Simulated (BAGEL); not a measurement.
**RI-MP2/def2-SVP (density fitting with qzvpp-jkfit) run of CH5ClSSi (SMILES C[SiH](S)Cl)**

What is the energy change on altering one bond length of CH5ClSSi at RI-MP2/def2-SVP (density fitting with qzvpp-jkfit)? 

Program for the calculation: BAGEL 1.2.2.

1 further run of the same task is left out (set aside as unsound or not needed). Runs told in other sessions of the task aren't counted.

### Step 1. Starting point

CH5ClSSi: 9 atoms, total charge 0, spin state singlet. As SMILES, `C[SiH](S)Cl`. The shape is that of a PBE0-D4/def2-TZVP optimisation. This is one conformer, not always the lowest.

Bond lengths: C1–Si2 1.855 Å, Si2–S3 2.127 Å, Si2–Cl4 2.062 Å, C1–H5 1.092 Å, C1–H6 1.092 Å, C1–H7 1.092 Å, Si2–H8 1.480 Å, S3–H9 1.344 Å. Some angles: C1–Si2–S3 112.6°, C1–Si2–Cl4 107.8°, S3–Si2–Cl4 111.5°, C1–Si2–H8 113.1°, S3–Si2–H8 104.3°, Cl4–Si2–H8 107.4°, Si2–C1–H5 110.1°, Si2–C1–H6 110.6°, Si2–C1–H7 110.2°, Si2–S3–H9 94.4°.

### Step 2. The energy at RI-MP2/def2-SVP (density fitting with qzvpp-jkfit)

mp2.json

```json
{ "bagel" : [

{
  "title" : "molecule",
  "basis" : "svp",
  "df_basis" : "qzvpp-jkfit",
  "angstrom" : true,
  "geometry" : [
    { "atom" : "C", "xyz" : [      -0.274200,       1.016100,      -0.538000 ] },
    { "atom" : "Si", "xyz" : [       0.059000,      -0.772900,      -0.179600 ] },
    { "atom" : "S", "xyz" : [       1.538300,      -1.045300,       1.324800 ] },
    { "atom" : "Cl", "xyz" : [      -1.729000,      -1.652100,       0.352100 ] },
    { "atom" : "H", "xyz" : [       0.644700,       1.511900,      -0.858200 ] },
    { "atom" : "H", "xyz" : [      -0.651800,       1.523200,       0.352700 ] },
    { "atom" : "H", "xyz" : [      -1.023000,       1.110000,      -1.327900 ] },
    { "atom" : "H", "xyz" : [       0.585300,      -1.511200,      -1.349400 ] },
    { "atom" : "H", "xyz" : [       0.939300,      -0.226000,       2.206500 ] }
  ]
},

{ "title" : "hf" },

{ "title" : "mp2", "ncore" : 16 }

]}
```

Run with:

```console
$ BAGEL_NUM_THREADS=1 BAGEL mp2.json > mp2.out
```

What it wrote:

```text
* using 1 threads per process

  ===============================================================
  ===============================================================

  *** Geometry ***

  { "atom" : "C", "xyz" : [     -0.518163,      1.920151,     -1.016673 ] },
  { "atom" : "Si", "xyz" : [      0.111494,     -1.460569,     -0.339395 ] },
  { "atom" : "S", "xyz" : [      2.906966,     -1.975331,      2.503509 ] },
  { "atom" : "Cl", "xyz" : [     -3.267336,     -3.122017,      0.665373 ] },
  { "atom" : "H", "xyz" : [      1.218306,      2.857077,     -1.621763 ] },
  { "atom" : "H", "xyz" : [     -1.231723,      2.878431,      0.666506 ] },
  { "atom" : "H", "xyz" : [     -1.933190,      2.097596,     -2.509367 ] },
  { "atom" : "H", "xyz" : [      1.106057,     -2.855754,     -2.549996 ] },
  { "atom" : "H", "xyz" : [      1.775020,     -0.427078,      4.169681 ] },

  Number of auxiliary basis functions:      549

  Since a DF basis is specified, we compute 2- and 3-index integrals:
    o Being stored without compression. Storage requirement is 0.038 GB

  Number of basis functions:       93
  Number of electrons      :       58

    * METHOD: MOLECULE                             0.27

  *** RHF ***

  === Nuclear Repulsion ===
   273.6981612377

      * DIIS with orbital gradients will be used.

  === RHF iteration (svp) ===
      0      -1186.33899741          0.01150733           0.10
      1      -1186.43240190          0.00470229           0.10
      2      -1186.44666168          0.00104395           0.10
      3      -1186.44776152          0.00013529           0.10
      4      -1186.44778382          0.00004203           0.09
      5      -1186.44778640          0.00000902           0.09
      6      -1186.44778653          0.00000241           0.09
      7      -1186.44778654          0.00000082           0.10
      8      -1186.44778654          0.00000021           0.10
      9      -1186.44778654          0.00000006           0.10
     10      -1186.44778654          0.00000002           0.10
     11      -1186.44778654          0.00000001           0.09
    * SCF iteration converged.

    * Permanent dipole moment:
           (   -0.060665,    -0.832286,     0.194021) a.u.

    * METHOD: HF                                   1.36

  *** RHF ***

  === Nuclear Repulsion ===
   273.6981612377

      * DIIS with orbital gradients will be used.

  === RHF iteration (svp) ===
      0      -1186.44778654          0.00000000           0.10
    * SCF iteration converged.

    * Permanent dipole moment:
           (   -0.060665,    -0.832286,     0.194021) a.u.

  === DF-MP2 calculation ===

    * freezing 16 orbitals
    * 3-index integral transformation done
    * assembly done

      MP2 correlation energy:   -0.5057179981      0.04

      MP2 total energy:       -1186.9535045361

    * METHOD: MP2                                  0.25

  ===============================================================
```

Run time: 2 s. Hardware: 1 thread of Arm Neoverse V2, shared host; peak memory 0.15 GiB.

### Step 3. The distorted shape at the same level

input.json

```json
{ "bagel": [

{
  "title": "molecule",
  "basis": "svp",
  "df_basis": "qzvpp-jkfit",
  "angstrom": true,
  "geometry": [
    { "atom": "C", "xyz": [   -0.006019,    1.147970,   -0.617749 ] },
    { "atom": "Si", "xyz": [    0.327181,   -0.641030,   -0.259349 ] },
    { "atom": "S", "xyz": [    1.806481,   -0.913430,    1.245051 ] },
    { "atom": "Cl", "xyz": [   -1.729000,   -1.652100,    0.352100 ] },
    { "atom": "H", "xyz": [    0.912881,    1.643770,   -0.937949 ] },
    { "atom": "H", "xyz": [   -0.383619,    1.655070,    0.272951 ] },
    { "atom": "H", "xyz": [   -0.754819,    1.241870,   -1.407649 ] },
    { "atom": "H", "xyz": [    0.853481,   -1.379330,   -1.429149 ] },
    { "atom": "H", "xyz": [    1.207481,   -0.094130,    2.126751 ] }
  ]
},
{
  "title": "hf",
  "charge": 0
},
{
  "title": "mp2",
  "charge": 0,
  "ncore": 16
}

]}
```

Run with:

```console
$ BAGEL_NUM_THREADS=1 BAGEL input.json > input.out
```

What it wrote:

```text
* using 1 threads per process

  ===============================================================
  ===============================================================

  *** Geometry ***

  { "atom" : "C", "xyz" : [     -0.011374,      2.169349,     -1.167376 ] },
  { "atom" : "Si", "xyz" : [      0.618282,     -1.211371,     -0.490099 ] },
  { "atom" : "S", "xyz" : [      3.413754,     -1.726133,      2.352805 ] },
  { "atom" : "Cl", "xyz" : [     -3.267336,     -3.122017,      0.665373 ] },
  { "atom" : "H", "xyz" : [      1.725095,      3.106275,     -1.772467 ] },
  { "atom" : "H", "xyz" : [     -0.724935,      3.127629,      0.515803 ] },
  { "atom" : "H", "xyz" : [     -1.426401,      2.346794,     -2.660071 ] },
  { "atom" : "H", "xyz" : [      1.612845,     -2.606556,     -2.700700 ] },
  { "atom" : "H", "xyz" : [      2.281808,     -0.177880,      4.018977 ] },

  Number of auxiliary basis functions:      549

  Since a DF basis is specified, we compute 2- and 3-index integrals:
    o Being stored without compression. Storage requirement is 0.038 GB

  Number of basis functions:       93
  Number of electrons      :       58

    * METHOD: MOLECULE                             0.27

  *** RHF ***

  === Nuclear Repulsion ===
   260.6652472278

      * DIIS with orbital gradients will be used.

  === RHF iteration (svp) ===
      0      -1186.30724927          0.01171506           0.11
      1      -1186.41038896          0.00487082           0.10
      2      -1186.42739974          0.00108756           0.10
      3      -1186.42864194          0.00016559           0.10
      4      -1186.42867378          0.00005375           0.10
      5      -1186.42867796          0.00001384           0.10
      6      -1186.42867828          0.00000451           0.10
      7      -1186.42867832          0.00000115           0.10
      8      -1186.42867832          0.00000029           0.10
      9      -1186.42867832          0.00000010           0.10
     10      -1186.42867832          0.00000003           0.11
     11      -1186.42867832          0.00000001           0.10
     12      -1186.42867832          0.00000000           0.10
    * SCF iteration converged.

    * Permanent dipole moment:
           (   -0.650559,    -1.146922,     0.306245) a.u.

    * METHOD: HF                                   1.54

  *** RHF ***

  === Nuclear Repulsion ===
   260.6652472278

      * DIIS with orbital gradients will be used.

  === RHF iteration (svp) ===
      0      -1186.42867832          0.00000000           0.10
    * SCF iteration converged.

    * Permanent dipole moment:
           (   -0.650559,    -1.146922,     0.306245) a.u.

  === DF-MP2 calculation ===

    * freezing 16 orbitals
    * 3-index integral transformation done
    * assembly done

      MP2 correlation energy:   -0.5043351050      0.05

      MP2 total energy:       -1186.9330134239

    * METHOD: MP2                                  0.27

  ===============================================================
```

Wall time 2.2 s (1 thread of Arm Neoverse V2, shared host); peak memory 0.15 GiB.

### Step 4. Summary of results

At RI-MP2/def2-SVP (density fitting with qzvpp-jkfit), 16 core orbitals frozen:

| quantity | value |
| --- | --- |
| first shape: total energy | -1186.95350 Eh |
| first shape: correlation energy (16 core orbitals frozen) | -505.7 mEh |
| distorted shape: total energy | -1186.93301 Eh |
| distorted shape: correlation energy (16 core orbitals frozen) | -504.3 mEh |
| energy change with the Si2–Cl4 bond stretched from 2.062 to 2.372 Å | 0.558 eV |

**Reading.** With the Si2–Cl4 bond stretched from 2.062 to 2.372 Å the energy rises by 0.56 eV (53.8 kJ/mol). The first shape isn't relaxed at this level, so the change isn't measured from a minimum.
